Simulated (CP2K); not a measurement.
# CH2BrF (SMILES FCBr) at PBE0/cc-pVDZ

Aim: the vertical ionisation energy of CH2BrF at PBE0/cc-pVDZ, from 2 runs. 

Program for the calculation: CP2K 2026.2.

5 further runs of the same task are left out: 3 that didn't finish, 2 set aside as unsound or not needed.

## 1. The structure to begin with

The species is CH2BrF (5 atoms), meant as a singlet with charge 0. SMILES: `FCBr`. The coordinates come from a PBE0-D4/def2-TZVP relaxation.

Bond lengths: F1–C2 1.352 Å, C2–Br3 1.935 Å, C2–H4 1.088 Å, C2–H5 1.088 Å. Angles: F1–C2–Br3 110.7°, F1–C2–H4 109.8°, F1–C2–H5 109.8°, Br3–C2–H4 106.9°, Br3–C2–H5 106.9°, H4–C2–H5 112.8°.

## 2. A single-point energy at PBE0/cc-pVDZ

calc.inp reads:

```
&GLOBAL
  PROJECT calc
  RUN_TYPE ENERGY
  PRINT_LEVEL MEDIUM
&END GLOBAL

&FORCE_EVAL
  METHOD QS
  &DFT
    BASIS_SET_FILE_NAME ./cc_pvdz.basis
    POTENTIAL_FILE_NAME POTENTIAL
    &QS
      METHOD GAPW
      EPS_DEFAULT 1.0E-10
    &END QS
    &MGRID
      CUTOFF 280
      REL_CUTOFF 50
      NGRIDS 4
    &END MGRID
    &POISSON
      PERIODIC NONE
      POISSON_SOLVER MULTIPOLE
    &END POISSON
    &SCF
      SCF_GUESS ATOMIC
      EPS_SCF 1.0E-07
      MAX_SCF 100
      ADDED_MOS 3
      &DIAGONALIZATION
        ALGORITHM STANDARD
      &END DIAGONALIZATION
      &MIXING
        METHOD DIRECT_P_MIXING
        ALPHA 0.4
      &END MIXING
    &END SCF
    &XC
      &XC_FUNCTIONAL
        &HYB_GGA_XC_PBEH
        &END HYB_GGA_XC_PBEH
      &END XC_FUNCTIONAL
      &HF
        FRACTION 0.25
        &SCREENING
          EPS_SCHWARZ 1.0E-10
        &END SCREENING
        &MEMORY
          MAX_MEMORY 1050
        &END MEMORY
      &END HF
    &END XC
    &PRINT
      &MOMENTS
        PERIODIC F
        REFERENCE COM
        MAX_MOMENT 1
      &END MOMENTS
      &MO ON
        ENERGIES T
        OCCUPATION_NUMBERS T
        NDIGITS 6
        &EACH
          QS_SCF 0
        &END EACH
        ADD_LAST NUMERIC
      &END MO
      &LOWDIN ON
      &END LOWDIN
      &HIRSHFELD OFF
      &END HIRSHFELD
    &END PRINT
  &END DFT
  &SUBSYS
    &CELL
      ABC 9.4 8.9 8.9
      PERIODIC NONE
    &END CELL
    &COORD
      UNIT bohr
      F      1.2980529     2.2123024     0.3080254
      C      0.2834589    -0.1260447     0.1447530
      Br    -2.9194379    -0.0236216    -1.6160938
      H      1.5263318    -1.3485086    -0.9456190
      H     -0.0939194    -0.8532113     2.0306997
    &END COORD
    &TOPOLOGY
      &CENTER_COORDINATES
      &END CENTER_COORDINATES
    &END TOPOLOGY
    &KIND F
      BASIS_SET cc-pVDZ
      POTENTIAL ALL
      LEBEDEV_GRID 194
      RADIAL_GRID 100
    &END KIND
    &KIND C
      BASIS_SET cc-pVDZ
      POTENTIAL ALL
      LEBEDEV_GRID 194
      RADIAL_GRID 100
    &END KIND
    &KIND Br
      BASIS_SET cc-pVDZ
      POTENTIAL ALL
      LEBEDEV_GRID 194
      RADIAL_GRID 100
    &END KIND
    &KIND H
      BASIS_SET cc-pVDZ
      POTENTIAL ALL
      LEBEDEV_GRID 194
      RADIAL_GRID 100
    &END KIND
  &END SUBSYS
&END FORCE_EVAL
```

Launch:

```bash
$ OMP_NUM_THREADS=1 cp2k.psmp -i calc.inp > calc.out 2>&1
```

What it wrote, cut to the lines that bear on the results:

```text
CP2K| version string:                                       CP2K version 2026.2
[...]
 GLOBAL| Method name                                                        CP2K
[...]
 GLOBAL| Run type                                                         ENERGY
[...]
 DFT| Spin restricted Kohn-Sham (RKS) calculation                            RKS
 DFT| Multiplicity                                                             1
[...]
 DFT| Charge                                                                   0
[...]
 FUNCTIONAL| HYB_GGA_XC_PBEH:
[...]
 QS| Method:                                                                GAPW
[...]
 QS| Density cutoff [a.u.]:                                                140.0
[...]
 QS| Relative density cutoff [a.u.]:                                        25.0
[...]
                             - Atoms:                                          5
[...]
                             - Spherical basis functions:                     65
[...]
 Number of electrons:                                                         52
[...]
     1 P_Mix/Diag. 0.40E+00   17.0     0.87833981     -2713.1888901800 -2.71E+03
[...]
    14 DIIS/Diag.  0.69E-07    1.1     0.00000007     -2712.8314888840  4.55E-13
  *** SCF run converged in    14 steps ***
[...]
  Overlap energy of the core charge distribution:               0.00000197005648
  Self energy of the core charge distribution:               -827.62932406758966
  Core Hamiltonian energy:                                  -2085.94783360344809
  Hartree energy:                                             172.92214032798199
  Exchange-correlation energy:                                -15.90262585109845
  Hartree-Fock Exchange energy:                               -26.37946799183348
[...]
                     Mulliken Population Analysis
 #  Atom  Element  Kind  Atomic population                           Net charge
       1     F        1          9.193780                             -0.193780
       2     C        2          5.876476                              0.123524
       3     Br       3         35.111975                             -0.111975
       4     H        4          0.909292                              0.090708
       5     H        4          0.908477                              0.091523
 # Total charge                             52.000000                 -0.000000
[...]
  Dipole moment [Debye]
    X=  0.8783219E+00 Y= -0.1404770E+01 Z=  0.7211341E+00  Total=      1.8068930
 ENERGY| Total FORCE_EVAL ( QS ) energy [hartree]          -2712.831488884019564
[...]
```

Wall time 35 s (1 thread of Intel Xeon Platinum 8488C (Sapphire Rapids), shared host); peak memory 0.5 GiB.

## 3. The doublet cation, same level

calc.inp, as its differences from that of step 2:

```diff
@@ -1,7 +1 @@
-&GLOBAL
-  PROJECT calc
-  RUN_TYPE ENERGY
-  PRINT_LEVEL MEDIUM
-&END GLOBAL
-
 &FORCE_EVAL
@@ -11,2 +5,5 @@
     POTENTIAL_FILE_NAME POTENTIAL
+    CHARGE 1
+    MULTIPLICITY 2
+    UKS T
     &QS
@@ -27,4 +24,4 @@
       EPS_SCF 1.0E-07
-      MAX_SCF 100
-      ADDED_MOS 3
+      MAX_SCF 80
+      ADDED_MOS 5
       &DIAGONALIZATION
@@ -116 +113,7 @@
 &END FORCE_EVAL
+
+&GLOBAL
+  PROJECT calc
+  RUN_TYPE ENERGY
+  PRINT_LEVEL MEDIUM
+&END GLOBAL
```

Launch:

```bash
$ OMP_NUM_THREADS=1 cp2k.psmp -i calc.inp -o calc.out
```

What it wrote, cut to the lines that bear on the results:

```text
CP2K| version string:                                       CP2K version 2026.2
[...]
 GLOBAL| Method name                                                        CP2K
[...]
 GLOBAL| Run type                                                         ENERGY
[...]
 DFT| Spin unrestricted (spin-polarized) Kohn-Sham calculation               UKS
 DFT| Multiplicity                                                             2
[...]
 DFT| Charge                                                                   1
[...]
 FUNCTIONAL| HYB_GGA_XC_PBEH:
[...]
 QS| Method:                                                                GAPW
[...]
 QS| Density cutoff [a.u.]:                                                140.0
[...]
 QS| Relative density cutoff [a.u.]:                                        25.0
[...]
                             - Atoms:                                          5
[...]
                             - Spherical basis functions:                     65
[...]
 Number of electrons:                                                         26
[...]
     1 P_Mix/Diag. 0.40E+00   17.8     0.87242821     -2681.9624091388 -2.68E+03
[...]
    79 DIIS/Diag.  0.40E-07    2.2     0.00000010     -2712.4322589176  1.36E-12
  *** SCF run converged in    79 steps ***
[...]
  Overlap energy of the core charge distribution:               0.00000197005648
  Self energy of the core charge distribution:               -827.62932406758966
  Core Hamiltonian energy:                                  -2086.31569993376343
  Hartree energy:                                             173.38637956828416
  Exchange-correlation energy:                                -15.63920116574397
  Hartree-Fock Exchange energy:                               -26.29320245142221
[...]
  Ideal and single determinant S**2 :                    0.750000       0.752605
[...]
  Dipole moment [Debye]
    X=  0.6712226E+00 Y= -0.2253336E+01 Z=  0.7463350E+00  Total=      2.4667950
 ENERGY| Total FORCE_EVAL ( QS ) energy [hartree]          -2712.432258917570834
[...]
```

Run time: 3.1 min. Hardware: 1 thread of Intel Xeon Platinum 8488C (Sapphire Rapids), shared host; peak memory 0.59 GiB.

## 4. Results

At PBE0/cc-pVDZ:

```
                                          quantity           value
                      singlet CH2BrF: total energy  -2712.83149 Eh
                     singlet CH2BrF: dipole moment          1.81 D
                       singlet CH2BrF: HOMO energy        -8.11 eV
                       singlet CH2BrF: LUMO energy         0.12 eV
                     singlet CH2BrF: HOMO–LUMO gap         8.23 eV
                      doublet cation: total energy  -2712.43226 Eh
doublet cation: HOMO energy (highest over α and β)       -16.39 eV
 doublet cation: LUMO energy (lowest over α and β)       -13.55 eV
                              doublet cation: ⟨S²⟩           0.753
vertical ionisation energy (to the doublet cation)       10.864 eV
```

**Reading.** The vertical ionisation energy comes to 10.86 eV (1048 kJ/mol). −ε(HOMO) before ionisation, 8.11 eV, is 2.76 eV below this ionisation energy.
